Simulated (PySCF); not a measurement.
# C₆H₃ClO₂: runs on many settings

Which settings matter for C₆H₃ClO₂ (`O=C1C=CC(Cl)=CC1=O`)?

The runs use PySCF 2.14.0, with density-fitted response routines of our own; the level of theory stands in each step. All values are computed, except where a source is named. Atoms are numbered from 0 throughout.

**1. The molecule as given**

12 atoms, charge 0, multiplicity 1; geometry from: GFN2-xTB.

Bonds of the start (Å): O0–C1 1.21, C1–C2 1.47, C2–C3 1.34, C3–C4 1.45, C4–Cl5 1.72, C4–C6 1.35, C6–C7 1.46, C7–O8 1.21, C7–C1 1.54, C2–H9 1.08, C3–H10 1.08, C6–H11 1.08.

**2. J couplings: BP86/aug-cc-pVDZ**

The job: settings as JSON, then the geometry in Å.

```
{"job": {"kind": "j", "xc": "BP86", "basis": "aug-cc-pVDZ"}, "charge": 0, "multiplicity": 1}
O     -2.719589    -0.059361    -0.008699
C     -1.511354    -0.044849    -0.004512
C     -0.698582    -1.268504    -0.024774
C      0.640901    -1.233673    -0.024705
C      1.353528     0.023693    -0.001054
Cl     3.068926    -0.064725    -0.001413
C      0.715900     1.209066     0.020271
C     -0.742885     1.290780     0.020593
O     -1.342107     2.341906     0.040344
H     -1.243271    -2.201324    -0.040627
H      1.228008    -2.140114    -0.040212
H      1.251722     2.146420     0.038760
```

Level: BP86/aug-cc-pVDZ indirect spin-spin coupling, non-relativistic, gas phase.

Command:

```
> OMP_NUM_THREADS=1 python probes_run.py task.json out
```

The driver reads the jobs from task.json and runs them one after another.

Log:

```text
coarse grid: 12176 points
cycle   1  E = -840.8458808330  dE =  1.680e+00  |g| = 1.135e+00  |ddm| = 2.714e+01
cycle   2  E = -833.9331821761  dE =  6.913e+00  |g| = 4.593e+00  |ddm| = 1.594e+01
cycle   3  E = -840.7025460667  dE = -6.769e+00  |g| = 1.104e+00  |ddm| = 1.488e+01
cycle   4  E = -841.0545760283  dE = -3.520e-01  |g| = 4.637e-01  |ddm| = 4.070e+00
cycle   5  E = -841.0707391601  dE = -1.616e-02  |g| = 4.474e-01  |ddm| = 2.694e+00
cycle   6  E = -841.1128264017  dE = -4.209e-02  |g| = 1.502e-01  |ddm| = 1.336e+00
cycle   7  E = -841.1169781950  dE = -4.152e-03  |g| = 7.035e-02  |ddm| = 4.573e-01
cycle   8  E = -841.1182047513  dE = -1.227e-03  |g| = 1.872e-02  |ddm| = 2.233e-01
cycle   9  E = -841.1182897605  dE = -8.501e-05  |g| = 4.935e-03  |ddm| = 8.265e-02
cycle  10  E = -841.1182963156  dE = -6.555e-06  |g| = 2.543e-03  |ddm| = 2.743e-02
final grid: 117528 points
cycle  11  E = -841.1450647206  dE = -3.641e-05  |g| = 8.683e-03  |ddm| = 8.834e-01
cycle  12  E = -841.1449084497  dE =  1.563e-04  |g| = 2.587e-02  |ddm| = 9.980e-02
cycle  13  E = -841.1450803262  dE = -1.719e-04  |g| = 4.422e-03  |ddm| = 6.618e-02
cycle  14  E = -841.1450846222  dE = -4.296e-06  |g| = 1.691e-03  |ddm| = 1.268e-02
cycle  15  E = -841.1450852100  dE = -5.878e-07  |g| = 6.151e-04  |ddm| = 5.012e-03
cycle  16  E = -841.1450853304  dE = -1.204e-07  |g| = 2.120e-04  |ddm| = 1.923e-03
cycle  17  E = -841.1450853061  dE =  2.428e-08  |g| = 8.415e-05  |ddm| = 7.971e-04
cycle  18  E = -841.1450853080  dE = -1.942e-09  |g| = 1.569e-05  |ddm| = 3.185e-04
cycle  19  E = -841.1450853434  dE = -3.540e-08  |g| = 5.318e-06  |ddm| = 8.380e-05
cycle  20  E = -841.1450853081  dE =  3.533e-08  |g| = 1.326e-06  |ddm| = 2.769e-05
cycle  21  E = -841.1450853081  dE = -1.819e-12  |g| = 4.389e-07  |ddm| = 8.402e-06
converged SCF energy = -841.1450853081

Indirect spin-spin couplings (Hz)
  i      j    bonds     total        FC       PSO       DSO        SD
  0 O    9 H    3     -1.483    -0.981    -0.528     0.026         -
  0 O   10 H    4      0.619     0.560    -0.142     0.201         -
  1 C    9 H    2      1.037     1.380    -0.292    -0.051         -
  1 C   10 H    3      7.795     7.913     0.213    -0.332         -
  1 C   11 H    3      3.511     3.622     0.188    -0.298         -
  2 C    9 H    1    167.251   166.841    -0.568     0.978         -
  2 C   10 H    2     -1.053     0.569    -1.282    -0.340         -
  2 C   11 H    4     -2.424    -2.094     0.046    -0.377         -
  3 C    9 H    2      0.770     2.439    -1.320    -0.349         -
  3 C   10 H    1    167.689   166.951    -0.287     1.024         -
  3 C   11 H    3      6.947     7.185     0.199    -0.436         -
  4 C    9 H    3     13.515    13.645     0.240    -0.369         -
  4 C   10 H    2     -1.062    -0.720    -0.307    -0.035         -
  4 C   11 H    2     -3.743    -2.523    -1.043    -0.177         -
  6 C    9 H    4     -2.025    -1.667     0.013    -0.371         -
  6 C   10 H    3      5.086     5.297     0.238    -0.448         -
  6 C   11 H    1    173.251   172.435    -0.290     1.106         -
  7 C    9 H    3      4.189     4.317     0.184    -0.312         -
  7 C   10 H    4     -1.022    -0.930     0.185    -0.277         -
  7 C   11 H    2      0.115     0.578    -0.445    -0.018         -
  8 O    9 H    4      0.155    -0.056    -0.006     0.217         -
  8 O   10 H    5     -0.197    -0.328    -0.074     0.206         -
  8 O   11 H    3     -1.228    -1.072    -0.166     0.010         -
  9 H   10 H    3      7.053     7.231     0.150    -0.328         -
 10 H   11 H    4      1.553     2.203     1.210    -1.860         -
```

It took 57 s on 1 thread of Arm Neoverse V1, shared host; peak memory 0.74 GiB.

This basis has no tight s functions, so the Fermi-contact terms are rough.

Couplings of 1 Hz or more, nine at most for each number of bonds (isotopes 13C, 1H, 17O):

| pair | bonds | J (Hz) | Fermi contact (Hz) | dihedral (°) |
| --- | --- | --- | --- | --- |
| C6–H11 | 1 | 173.3 | 172.4 | – |
| C3–H10 | 1 | 167.7 | 167.0 | – |
| C2–H9 | 1 | 167.3 | 166.8 | – |
| C4–H11 | 2 | -3.7 | -2.5 | – |
| C4–H10 | 2 | -1.1 | -0.7 | – |
| C2–H10 | 2 | -1.1 | 0.6 | – |
| C1–H9 | 2 | 1.0 | 1.4 | – |
| C4–H9 | 3 | 13.5 | 13.6 | -180 |
| C1–H10 | 3 | 7.8 | 7.9 | -180 |
| H9–H10 | 3 | 7.1 | 7.2 | 0 |
| C3–H11 | 3 | 6.9 | 7.2 | 180 |
| C6–H10 | 3 | 5.1 | 5.3 | -180 |
| C7–H9 | 3 | 4.2 | 4.3 | 180 |
| C1–H11 | 3 | 3.5 | 3.6 | -180 |
| O0–H9 | 3 | -1.5 | -1.0 | 0 |
| O8–H11 | 3 | -1.2 | -1.1 | 0 |
| C2–H11 | 4 | -2.4 | -2.1 | – |
| C6–H9 | 4 | -2.0 | -1.7 | – |
| H10–H11 | 4 | 1.6 | 2.2 | – |
| C7–H10 | 4 | -1.0 | -0.9 | – |

The spin-dipole term was not solved, so all couplings lack that part.

The response was solved for the nuclei of H alone, so couplings that need other nuclei can be missing.

Quadrupole couplings from the field gradients of the same density:

| atom | isotope | eQq/h (MHz) | η |
| --- | --- | --- | --- |
| Cl5 | 35Cl | -63.7 | 0.23 |
| O0 | 17O | 11.7 | 0.55 |
| O8 | 17O | 11.3 | 0.50 |

**3. TDDFT and polarisability: PBE0/3-21G**

The job, as its differences from that of step 2:

```diff
@@ -1,2 +1,2 @@
-{"job": {"kind": "j", "xc": "BP86", "basis": "aug-cc-pVDZ"}, "charge": 0, "multiplicity": 1}
+{"job": {"kind": "uv", "xc": "PBE0", "basis": "3-21G", "nstates": 25, "ntriplets": 2, "tda": true}, "charge": 0, "multiplicity": 1}
 O     -2.719589    -0.059361    -0.008699
```

Level: TDA PBE0/3-21G, vertical, gas phase, core orbitals frozen in the response.

Log:

```text
coarse grid: 12176 points
cycle   1  E = -835.7852037397  dE =  1.581e+00  |g| = 1.109e+00  |ddm| = 4.552e+00
cycle   2  E = -833.0207390543  dE =  2.764e+00  |g| = 3.364e+00  |ddm| = 5.241e+00
cycle   3  E = -836.0100198213  dE = -2.989e+00  |g| = 4.368e-01  |ddm| = 4.530e+00
cycle   4  E = -836.0520604974  dE = -4.204e-02  |g| = 2.498e-01  |ddm| = 9.513e-01
cycle   5  E = -836.0604769356  dE = -8.416e-03  |g| = 1.458e-01  |ddm| = 4.287e-01
cycle   6  E = -836.0648014569  dE = -4.325e-03  |g| = 2.695e-02  |ddm| = 1.859e-01
cycle   7  E = -836.0649312141  dE = -1.298e-04  |g| = 1.177e-02  |ddm| = 4.600e-02
cycle   8  E = -836.0649681943  dE = -3.698e-05  |g| = 2.598e-03  |ddm| = 1.829e-02
cycle   9  E = -836.0649698079  dE = -1.614e-06  |g| = 7.905e-04  |ddm| = 4.384e-03
final grid: 117528 points
cycle  10  E = -836.1295172994  dE = -1.518e-05  |g| = 9.265e-03  |ddm| = 2.585e-02
cycle  11  E = -836.1294514201  dE =  6.588e-05  |g| = 2.004e-02  |ddm| = 3.535e-02
cycle  12  E = -836.1295352652  dE = -8.385e-05  |g| = 1.244e-03  |ddm| = 2.587e-02
cycle  13  E = -836.1295355892  dE = -3.240e-07  |g| = 2.431e-04  |ddm| = 1.505e-03
cycle  14  E = -836.1295356020  dE = -1.281e-08  |g| = 1.223e-04  |ddm| = 4.806e-04
cycle  15  E = -836.1295356047  dE = -2.643e-09  |g| = 4.839e-05  |ddm| = 1.761e-04
cycle  16  E = -836.1295356051  dE = -4.686e-10  |g| = 1.125e-05  |ddm| = 6.419e-05
converged SCF energy = -836.1295356051

Static polarisability (au): isotropic 65.985, principal 21.263 71.765 104.927

Singlet excitations
state   eV       nm        f      main configurations
  1   1.7981    689.5   0.00001   H->L 0.98
  2   3.3293    372.4   0.00000   H-2->L 0.95
  3   3.6487    339.8   0.07834   H-1->L 0.93
  4   5.0288    246.5   0.00003   H-4->L 0.98
  5   5.1700    239.8   0.15236   H-3->L 0.86, H-1->L+2 0.11
  6   5.4961    225.6   0.00177   H->L+1 0.88
  7   5.6325    220.1   0.00000   H->L+2 0.88
  8   6.6698    185.9   0.00101   H-7->L 0.90
  9   6.7031    185.0   0.11506   H-1->L+2 0.41, H-6->L 0.25, H->L+3 0.14
 10   6.8239    181.7   0.12084   H-1->L+1 0.39, H-5->L 0.34, H->L+3 0.15
 11   6.8286    181.6   0.00006   H-8->L 0.86
 12   6.9541    178.3   0.00159   H-1->L+3 0.97
 13   7.0217    176.6   0.03937   H->L+3 0.63, H-6->L 0.23, H-1->L+1 0.11
 14   7.1785    172.7   0.00005   H-2->L+1 0.77, H-8->L 0.10
 15   7.3375    169.0   0.00018   H-2->L+2 0.66, H-9->L 0.18
 16   7.4627    166.1   0.01147   H-9->L 0.79, H-2->L+2 0.18
 17   7.6994    161.0   0.01846   H-5->L 0.36, H-1->L+1 0.27, H-3->L+1 0.13
 18   7.9604    155.8   0.42862   H-6->L 0.29, H-3->L+2 0.26, H-1->L+2 0.14
 19   8.0987    153.1   0.00019   H-10->L 0.89
 20   8.3264    148.9   0.06318   H-3->L+1 0.52, H-11->L 0.21, H-2->L+3 0.14
 21   8.4289    147.1   0.00000   H-4->L+2 0.47, H-4->L+1 0.43
 22   8.5900    144.3   0.00245   H-3->L+3 0.97
 23   8.6456    143.4   0.00020   H-12->L 0.60, H-4->L+1 0.28
 24   8.6794    142.8   0.07947   H-2->L+3 0.53, H-4->L+3 0.34
 25   8.6939    142.6   0.00035   H-4->L+2 0.43, H-12->L 0.29, H-4->L+1 0.25

Triplet excitations (Tamm-Dancoff, eV): 1.2666 1.9241
```

It took 10 s on 1 thread of Arm Neoverse V1, shared host; peak memory 0.53 GiB.

The orbitals next to the gap, with their largest atomic shares:

| orbital | eV | atoms |
| --- | --- | --- |
| HOMO−3 | -9.44 | Cl5 44 %, C3 25 %, C2 16 % |
| HOMO−2 | -8.88 | O0 42 %, O8 41 % |
| HOMO−1 | -7.76 | C6 33 %, C2 19 %, C4 12 % |
| HOMO | -7.25 | O8 35 %, O0 33 %, C1 7 % |
| LUMO | -3.70 | O0 19 %, O8 18 %, C3 11 % |
| LUMO+1 | -0.13 | C6 26 %, C1 23 %, C4 15 % |
| LUMO+2 | -0.07 | C3 30 %, C7 23 %, C4 14 % |

With each of the 25 states as a Gaussian band of 0.4 eV half-width at 1/e, the curve within the window shown has maxima at 340 nm (ε 3,200), 240 nm (ε 6,200), 183 nm (ε 11,000), 155 nm (ε 19,000) L/(mol cm). Beyond the last state computed it falls off for lack of states. The curve at chosen wavelengths:

(nm, ε (L/mol/cm)): (138, 1962), (174, 6309), (210, 347), (246, 5599), (281, 256), (317, 2050), (353, 2831), (389, 844), (425, 113), (461, 10), (496, 1), (532, 0), (568, 0), (604, 0), (640, 0), (676, 0), (711, 0), (747, 0), (783, 0), (819, 0), (855, 0), (891, 0), (926, 0), (962, 0), (998, 0), (1034, 0)

Ground-state properties from the same run:

| property | computed |
| --- | --- |
| dipole moment (D) | 3.67 |
| polarisability (Å³) | 9.78 |
| HOMO–LUMO gap (eV) | 3.55 |
| −ε(HOMO) (eV) | 7.25 |

**4. NMR shieldings: PW91/pcSseg-1 in dichloromethane**

The job, as its differences from that of step 3:

```diff
@@ -1,2 +1,2 @@
-{"job": {"kind": "uv", "xc": "PBE0", "basis": "3-21G", "nstates": 25, "ntriplets": 2, "tda": true}, "charge": 0, "multiplicity": 1}
+{"job": {"kind": "nmr", "xc": "PW91", "basis": "pcSseg-1", "solvent": "dichloromethane", "pop": true}, "charge": 0, "multiplicity": 1}
 O     -2.719589    -0.059361    -0.008699
```

Method: GIAO PW91/pcSseg-1 NMR shielding, non-relativistic, IEF-PCM dichloromethane.

Log:

```text
coarse grid: 12176 points
cycle   1  E = -840.5135752142  dE =  1.605e+00  |g| = 1.157e+00  |ddm| = 3.824e+00
cycle   2  E = -837.7367851210  dE =  2.777e+00  |g| = 3.476e+00  |ddm| = 4.820e+00
cycle   3  E = -840.6607171286  dE = -2.924e+00  |g| = 6.337e-01  |ddm| = 4.322e+00
cycle   4  E = -840.7313487088  dE = -7.063e-02  |g| = 4.112e-01  |ddm| = 1.061e+00
cycle   5  E = -840.7465760444  dE = -1.523e-02  |g| = 3.181e-01  |ddm| = 6.197e-01
cycle   6  E = -840.7680650578  dE = -2.149e-02  |g| = 4.497e-02  |ddm| = 3.158e-01
cycle   7  E = -840.7683135537  dE = -2.485e-04  |g| = 3.109e-02  |ddm| = 6.932e-02
cycle   8  E = -840.7685602883  dE = -2.467e-04  |g| = 9.250e-03  |ddm| = 3.442e-02
cycle   9  E = -840.7685815539  dE = -2.127e-05  |g| = 1.845e-03  |ddm| = 9.591e-03
cycle  10  E = -840.7685822431  dE = -6.892e-07  |g| = 7.404e-04  |ddm| = 2.268e-03
final grid: 117528 points
cycle  11  E = -840.8708916180  dE = -1.060e-05  |g| = 1.607e-02  |ddm| = 5.104e-02
cycle  12  E = -840.8705014617  dE =  3.902e-04  |g| = 4.684e-02  |ddm| = 5.318e-02
cycle  13  E = -840.8709407249  dE = -4.393e-04  |g| = 3.338e-03  |ddm| = 4.224e-02
cycle  14  E = -840.8709429664  dE = -2.242e-06  |g| = 1.084e-03  |ddm| = 3.564e-03
cycle  15  E = -840.8709431832  dE = -2.168e-07  |g| = 5.351e-04  |ddm| = 1.495e-03
cycle  16  E = -840.8709432605  dE = -7.733e-08  |g| = 1.628e-04  |ddm| = 6.856e-04
cycle  17  E = -840.8709432651  dE = -4.590e-09  |g| = 7.631e-05  |ddm| = 1.953e-04
cycle  18  E = -840.8709432664  dE = -1.247e-09  |g| = 1.337e-05  |ddm| = 7.293e-05
cycle  19  E = -840.8709432664  dE = -3.456e-11  |g| = 4.950e-06  |ddm| = 1.377e-05
converged SCF energy = -840.8709432664

GIAO shielding tensors (ppm)
atom      isotropic    diamagn.    paramagn.     s11        s22        s33       span
  0 O     -389.194     398.010    -787.204  -1189.111   -362.859    384.388   1573.500
  1 C       -3.386     249.387    -252.773   -101.477     -2.327     93.645    195.123
  2 C       48.580     254.855    -206.275    -35.441     49.230    131.951    167.391
  3 C       34.351     248.764    -214.414    -75.637     47.332    131.358    206.995
  4 C       15.428     256.681    -241.253    -89.648     25.810    110.123    199.771
  5 Cl     588.933    1145.737    -556.804    467.797    528.535    770.466    302.670
  6 C       48.382     249.591    -201.209    -27.679     57.241    115.585    143.264
  7 C        0.584     249.592    -249.009    -92.934      3.298     91.388    184.322
  8 O     -364.006     398.836    -762.842  -1129.831   -329.380    367.192   1497.024
  9 H       25.487      29.611      -4.124     24.037     24.142     28.282      4.245
 10 H       24.453      29.438      -4.985     21.210     22.779     29.371      8.161
 11 H       25.187      30.101      -4.914     22.838     22.900     29.825      6.987
```

Wall time 20 s (1 thread of Arm Neoverse V1, shared host); peak memory 0.76 GiB.

Shifts follow as δ = σ(reference) − σ, with reference shieldings (ppm) from runs at the same level and on the same kind of geometry: ¹H TMS 31.63, ¹³C TMS 182.3. The references are single molecules in the same continuum.

| atoms | environment | σ (ppm) | δ (ppm) |
| --- | --- | --- | --- |
| C1 | ketone carbonyl carbon | -3.4 | 185.6 |
| C7 | ketone carbonyl carbon | 0.6 | 181.7 |
| C4 | β carbon of a C=C–C=O unit | 15.4 | 166.8 |
| C3 | β carbon of a C=C–C=O unit | 34.4 | 147.9 |
| C6 | α carbon of a C=C–C=O unit | 48.4 | 133.9 |
| C2 | α carbon of a C=C–C=O unit | 48.6 | 133.7 |
| H10 | hydrogen on a β carbon of a C=C–C=O unit | 24.45 | 7.18 |
| H11 | hydrogen on an α carbon of a C=C–C=O unit | 25.19 | 6.44 |
| H9 | hydrogen on an α carbon of a C=C–C=O unit | 25.49 | 6.15 |
| O0 | ketone oxygen | -389.2 | – |
| O8 | ketone oxygen | -364.0 | – |
| Cl5 | chlorine bonded to C | 589 | – |

Charges from the same density, by scheme (e):

| atoms | Mulliken | IAO | Hirshfeld | ESP fit |
| --- | --- | --- | --- | --- |
| O0 | -0.31 | -0.36 | -0.21 | -0.48 |
| C1 | 0.23 | 0.30 | 0.14 | 0.61 |
| C2 | -0.08 | -0.17 | -0.03 | -0.41 |
| C3 | 0.14 | -0.11 | -0.01 | 0.10 |
| C4 | -0.24 | 0.02 | 0.05 | -0.13 |
| Cl5 | 0.00 | 0.04 | 0.03 | 0.02 |
| C6 | 0.08 | -0.21 | -0.06 | -0.15 |
| C7 | 0.22 | 0.30 | 0.13 | 0.40 |
| O8 | -0.33 | -0.37 | -0.22 | -0.46 |

Mayer bond orders: O0–C1 1.96, C1–C2 1.07, C2–C3 1.70, C3–C4 1.06, C4–Cl5 1.14, C4–C6 1.54, C6–C7 1.09, C7–O8 1.91, C7–C1 0.85.

Ring of atoms C1, C2, C3, C4, C6, C7: NICS(0) 10.3, NICS(1) 2.3, NICS(1)zz 8.2 ppm (means of both faces).

**5. TDDFT and polarisability: B97-2/def2-SVPD**

The job, as its differences from that of step 4:

```diff
@@ -1,2 +1,2 @@
-{"job": {"kind": "nmr", "xc": "PW91", "basis": "pcSseg-1", "solvent": "dichloromethane", "pop": true}, "charge": 0, "multiplicity": 1}
+{"job": {"kind": "uv", "xc": "B97-2", "basis": "def2-SVPD", "nstates": 25, "ntriplets": 2, "tda": false, "grid": 1, "scf": {"level_shift": 0.2}}, "charge": 0, "multiplicity": 1}
 O     -2.719589    -0.059361    -0.008699
```

Method: TDDFT B97-2/def2-SVPD, vertical, gas phase, core orbitals frozen in the response.

Log:

```text
final grid: 55176 points
cycle   1  E = -840.1960177929  dE =  1.875e+00  |g| = 1.231e+00  |ddm| = 8.200e+00
cycle   2  E = -839.6943314403  dE =  5.017e-01  |g| = 2.122e+00  |ddm| = 6.987e+00
cycle   3  E = -840.4682111321  dE = -7.739e-01  |g| = 5.930e-01  |ddm| = 3.416e+00
cycle   4  E = -840.5418137541  dE = -7.360e-02  |g| = 1.528e-01  |ddm| = 1.459e+00
cycle   5  E = -840.5474796978  dE = -5.666e-03  |g| = 1.532e-02  |ddm| = 3.160e-01
cycle   6  E = -840.5476174763  dE = -1.378e-04  |g| = 1.002e-02  |ddm| = 8.513e-02
cycle   7  E = -840.5476442696  dE = -2.679e-05  |g| = 5.604e-03  |ddm| = 3.235e-02
cycle   8  E = -840.5476509378  dE = -6.668e-06  |g| = 1.949e-03  |ddm| = 1.485e-02
cycle   9  E = -840.5476518944  dE = -9.566e-07  |g| = 4.104e-04  |ddm| = 5.805e-03
cycle  10  E = -840.5476519829  dE = -8.852e-08  |g| = 1.498e-04  |ddm| = 2.340e-03
cycle  11  E = -840.5476520008  dE = -1.786e-08  |g| = 9.393e-05  |ddm| = 7.585e-04
cycle  12  E = -840.5476520066  dE = -5.820e-09  |g| = 4.134e-05  |ddm| = 3.140e-04
cycle  13  E = -840.5476520085  dE = -1.931e-09  |g| = 1.777e-05  |ddm| = 2.055e-04
cycle  14  E = -840.5476520091  dE = -5.673e-10  |g| = 1.079e-05  |ddm| = 8.979e-05
level shift removed, Fock matrix diagonalised once more
converged SCF energy = -840.5476520091

Static polarisability (au): isotropic 90.468, principal 50.170 92.518 128.717

Singlet excitations
state   eV       nm        f      main configurations
  1   1.7856    694.4   0.00001   H->L 0.99
  2   2.9828    415.7   0.03373   H-1->L 0.98
  3   3.1388    395.0   0.00000   H-2->L 0.97
  4   4.6343    267.5   0.00006   H-4->L 0.99
  5   4.7332    261.9   0.14859   H-3->L 0.92
  6   5.2547    235.9   0.00005   H->L+1 0.96
  7   5.4907    225.8   0.00000   H->L+2 0.96
  8   6.2056    199.8   0.13214   H-5->L 0.46, H-1->L+1 0.39, H-1->L+2 0.10
  9   6.2185    199.4   0.00081   H-7->L 0.94
 10   6.3042    196.7   0.07133   H-1->L+2 0.36, H-6->L 0.29, H-1->L+1 0.20
 11   6.4661    191.7   0.00008   H-1->L+3 0.97
 12   6.5389    189.6   0.01216   H->L+3 0.74, H-1->L+1 0.10, H-5->L 0.08
 13   6.5453    189.4   0.00002   H-8->L 0.72, H-2->L+1 0.24
 14   6.7357    184.1   0.03273   H-5->L 0.35, H-1->L+1 0.24, H-6->L 0.12
 15   6.7368    184.0   0.00321   H-2->L+1 0.65, H-8->L 0.23
 16   6.9643    178.0   0.00021   H-2->L+2 0.92
 17   7.1308    173.9   0.39522   H-6->L 0.41, H-1->L+2 0.27, H->L+4 0.12
 18   7.2508    171.0   0.00477   H-9->L 0.96
 19   7.2757    170.4   0.11304   H->L+4 0.78
 20   7.3886    167.8   0.00653   H-1->L+4 0.96
 21   7.6127    162.9   0.00020   H-11->L 0.95
 22   7.7054    160.9   0.07090   H-3->L+1 0.65, H-10->L 0.19
 23   7.7559    159.9   0.04052   H->L+5 0.70, H->L+6 0.15
 24   7.8337    158.3   0.02846   H->L+6 0.69, H->L+5 0.18
 25   7.9267    156.4   0.00665   H-1->L+5 0.59, H-4->L+1 0.18, H-3->L+3 0.14

Triplet excitations (Tamm-Dancoff, eV): 1.3825 1.8459
```

Wall time 55 s (1 thread of Arm Neoverse V1, shared host); peak memory 0.94 GiB.

This run: HOMO -7.41 eV, LUMO -4.18 eV; lowest singlet 1.79 eV.

[end of part 1 of 2]
